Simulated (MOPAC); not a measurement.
# Si3NH7Cl (SMILES [SiH2]N([SiH3])[SiH2]Cl) at AM1

What is the vertical ionisation energy of Si3NH7Cl at AM1? 

The results are computed with MOPAC 23.2.5.

11 further runs of the same task are left out: 11 set aside as unsound or not needed.

## 1. The system as given

Si3NH7Cl: 12 atoms, total charge 0, spin state doublet. As SMILES, `[SiH2]N([SiH3])[SiH2]Cl`. The shape was relaxed beforehand at AM1. This is one conformer, not always the lowest.

Bond lengths: Si1–N2 1.696 Å, N2–Si3 1.728 Å, N2–Si4 1.704 Å, Si4–Cl5 2.093 Å, Si1–H6 1.463 Å, Si1–H7 1.463 Å, Si3–H8 1.470 Å, Si3–H9 1.469 Å, Si3–H10 1.470 Å, Si4–H11 1.467 Å, Si4–H12 1.467 Å. Some angles: Si1–N2–Si3 120.5°, Si1–N2–Si4 116.8°, Si3–N2–Si4 122.5°, N2–Si4–Cl5 107.9°, N2–Si1–H6 117.6°, N2–Si1–H7 117.2°, N2–Si3–H8 111.8°, N2–Si3–H9 113.0°, N2–Si3–H10 111.9°, N2–Si4–H11 113.8°.

## 2. Vibrational wavenumbers at AM1

Input file run.mop:

```
AM1 DOUBLET THERMO FORCE AUX(PRECISION=6) T=10M THREADS=1
ClH7NSi3

Si -1.041609 1 -0.277614 1 -1.473635 1
N -0.094211 1 -0.004980 1 -0.094154 1
Si -0.017440 1 -1.186737 1 1.163822 1
Si 0.873897 1 1.396980 1 -0.093016 1
Cl 2.722808 1 0.900744 1 -0.939723 1
H -1.776474 1 -1.540300 1 -1.551891 1
H -1.853528 1 0.838558 1 -1.959708 1
H 0.958678 1 -0.818144 1 2.198710 1
H 0.363653 1 -2.519138 1 0.675772 1
H -1.309039 1 -1.342755 1 1.848014 1
H 1.144014 1 1.927311 1 1.247592 1
H 0.301619 1 2.487039 1 -0.891060 1
```

Started as:

```console
$ mopac run.mop
```

run.out:

```text
MOPAC v23.2.5
AM1 CALCULATION RESULTS
[...]
           Empirical Formula: H7 N Si3 Cl  =    12 atoms
      MOLECULAR POINT GROUP   :   C1
[...]
 DIPOLE           X         Y         Z       TOTAL
 POINT-CHG.    -0.421     0.453    -1.402     1.532
 HYBRID         0.296     0.328    -0.670     0.803
 SUM           -0.125     0.781    -2.072     2.218
          GRADIENT NORM =   0.03341
[...]
          ZERO POINT ENERGY      39.870 KCAL/MOL
[...]
 FREQUENCY            26.60         Si 3 -- Si 4         +13.2% (999.0%)      0.1%
[...]
 FREQUENCY            32.94         Si 3 -- H 10         +27.2% (999.0%)      4.1%
[...]
 FREQUENCY          2226.20         Si 3 -- H  8         +62.3% ( 79.6%)     99.6%
[...]
 FREQUENCY          2233.75         Si 3 -- H  8         +36.7% ( 60.0%)     98.1%
[...]
 FREQUENCY          2239.35         Si 1 -- H  7         +58.4% ( 77.2%)     99.0%
[...]
 FREQUENCY          2245.15         Si 1 -- H  6         +58.9% ( 76.4%)     98.8%
[...]
   TEMP. (K)   PARTITION FUNCTION   H.O.F.    ENTHALPY  HEAT CAPACITY ENTROPY
                                   KCAL/MOL   CAL/MOLE    CAL/K/MOL  CAL/K/MOL
 298.00  VIB.     0.5499D+04                  4423.3443    26.8505    31.9578
         ROT.     0.4783D+06                   888.2803     2.9808    28.9694
         INT.     0.2630D+10                  5311.6246    29.8313    60.9272
         TRA.     0.1615D+28                  1480.4672     4.9680    40.7351
         TOT.                      -63.776    6792.0918    34.7993   101.6624
 200.00  VIB.     0.4310D+03                  2155.8588    19.1360    22.8337
         ROT.     0.2630D+06                   596.1613     2.9808    27.7807
[...]
           FORCE CONSTANT IN CARTESIAN COORDINATES (Millidynes/A)
    ATOM   CHEMICAL       X               Y               Z
   NUMBER   SYMBOL  FORCE CONSTANT  FORCE CONSTANT  FORCE CONSTANT
      1      Si        5.927168        3.834219        1.442395
      2       N        7.391654        7.335257        1.532221
      3      Si        4.539721        5.131029        4.166384
      4      Si        4.626764        5.370102        2.691249
      5      Cl        0.178405        0.240594        1.616971
      6       H        0.838772        2.295138        0.081383
      7       H        0.843687        1.306041        1.081331
      8       H        2.787848        0.328273        0.255306
      9       H        0.444564        1.281215        1.673314
     10       H        0.303505        0.983924        2.125462
[...]
 * JOB ENDED NORMALLY *
[...]
```

Run time: 0.22 s. Hardware: 1 thread of Arm Neoverse V1, shared host.

## 3. The singlet cation: a single-point energy at AM1

Input file clh7nsi3.mop:

```
CHARGE=1 1SCF DISP SINGLET AM1 AUX(PRECISION=6) T=10M THREADS=1
energy of ClH7NSi3

Si    -1.041609 +1    -0.277614 +1    -1.473635 +1
N     -0.094211 +1    -0.004980 +1    -0.094154 +1
Si    -0.017440 +1    -1.186737 +1     1.163822 +1
Si     0.873897 +1     1.396980 +1    -0.093016 +1
Cl     2.722808 +1     0.900744 +1    -0.939723 +1
H     -1.776474 +1    -1.540300 +1    -1.551891 +1
H     -1.853528 +1     0.838558 +1    -1.959708 +1
H      0.958678 +1    -0.818144 +1     2.198710 +1
H      0.363653 +1    -2.519138 +1     0.675772 +1
H     -1.309039 +1    -1.342755 +1     1.848014 +1
H      1.144014 +1     1.927311 +1     1.247592 +1
H      0.301619 +1     2.487039 +1    -0.891060 +1
```

Started as:

```console
$ mopac clh7nsi3.mop
```

clh7nsi3.out:

```text
MOPAC v23.2.5
AM1 CALCULATION RESULTS
[...]
           Empirical Formula: H7 N Si3 Cl  =    12 atoms
      MOLECULAR POINT GROUP   :   C1
[...]
     SCF FIELD WAS ACHIEVED
[...]
                              SUM =        120.69405 KCAL/MOL = FINAL HEAT OF FORMATION
          TOTAL ENERGY            =       -922.22607 EV
          ELECTRONIC ENERGY       =      -2922.81130 EV
          CORE-CORE REPULSION     =       2000.58523 EV
          COSMO AREA              =        172.66 SQUARE ANGSTROMS
          COSMO VOLUME            =        183.47 CUBIC ANGSTROMS
          IONIZATION POTENTIAL    =         15.257236 EV
          HOMO LUMO ENERGIES (EV) =        -15.257 -7.565
          NO. OF FILLED LEVELS    =         15
          MOLECULAR WEIGHT        =        140.7715         POINT GROUP:  C1
[...]
                             CARTESIAN COORDINATES
   1   Si       -1.041609000    -0.277614000    -1.473635000
   2    N       -0.094211000    -0.004980000    -0.094154000
   3   Si       -0.017440000    -1.186737000     1.163822000
   4   Si        0.873897000     1.396980000    -0.093016000
   5   Cl        2.722808000     0.900744000    -0.939723000
   6    H       -1.776474000    -1.540300000    -1.551891000
   7    H       -1.853528000     0.838558000    -1.959708000
   8    H        0.958678000    -0.818144000     2.198710000
   9    H        0.363653000    -2.519138000     0.675772000
  10    H       -1.309039000    -1.342755000     1.848014000
  11    H        1.144014000     1.927311000     1.247592000
  12    H        0.301619000     2.487039000    -0.891060000
[...]
              NET ATOMIC CHARGES AND DIPOLE CONTRIBUTIONS
  ATOM NO.   TYPE          CHARGE      No. of ELECS.   s-Pop       p-Pop
    1         Si           1.262694        2.7373     0.90097     1.83634
    2          N          -0.931056        5.9311     1.59659     4.33446
    3         Si           0.815235        3.1848     0.83382     2.35095
    4         Si           0.947518        3.0525     0.83167     2.22081
    5         Cl          -0.264959        7.2650     1.98226     5.28270
    6          H          -0.109726        1.1097     1.10973
    7          H          -0.104304        1.1043     1.10430
    8          H          -0.096655        1.0967     1.09665
    9          H          -0.129712        1.1297     1.12971
   10          H          -0.133745        1.1337     1.13375
   11          H          -0.106668        1.1067     1.10667
   12          H          -0.148622        1.1486     1.14862
 DIPOLE           X         Y         Z       TOTAL
 POINT-CHG.    -7.216    -1.646    -2.505     7.814
 HYBRID         0.379    -0.047    -0.345     0.515
 SUM           -6.838    -1.693    -2.850     7.599
[...]
 * JOB ENDED NORMALLY *
[...]
```

Run time: 0.04 s. Hardware: 1 thread of Arm Neoverse V1, shared host.

## 4. Summary of results

Level: AM1.

| quantity | value |
| --- | --- |
| run 2, AM1: heat of formation | -63.8 kcal/mol |
| run 2, AM1: lowest harmonic wavenumber | 27 cm⁻¹ |
| run 2, AM1: highest harmonic wavenumber | 2245 cm⁻¹ |
| run 2, AM1: zero-point energy | 166.8 kJ/mol |
| singlet cation: total energy | -33.89118 Eh |
| singlet cation: HOMO energy | -15.26 eV |
| singlet cation: LUMO energy | -7.57 eV |
| singlet cation: HOMO–LUMO gap | 7.69 eV |
| singlet cation: heat of formation | 120.7 kcal/mol |
| vertical ionisation energy (to the singlet cation) | 7.999 eV |

In words: The vertical ionisation energy comes to 8.00 eV (772 kJ/mol). Only the singlet of the ionised species was computed; a triplet could lie lower. All 30 modes (run 2, AM1) are real, though the softest (27 cm⁻¹) is within numerical noise.
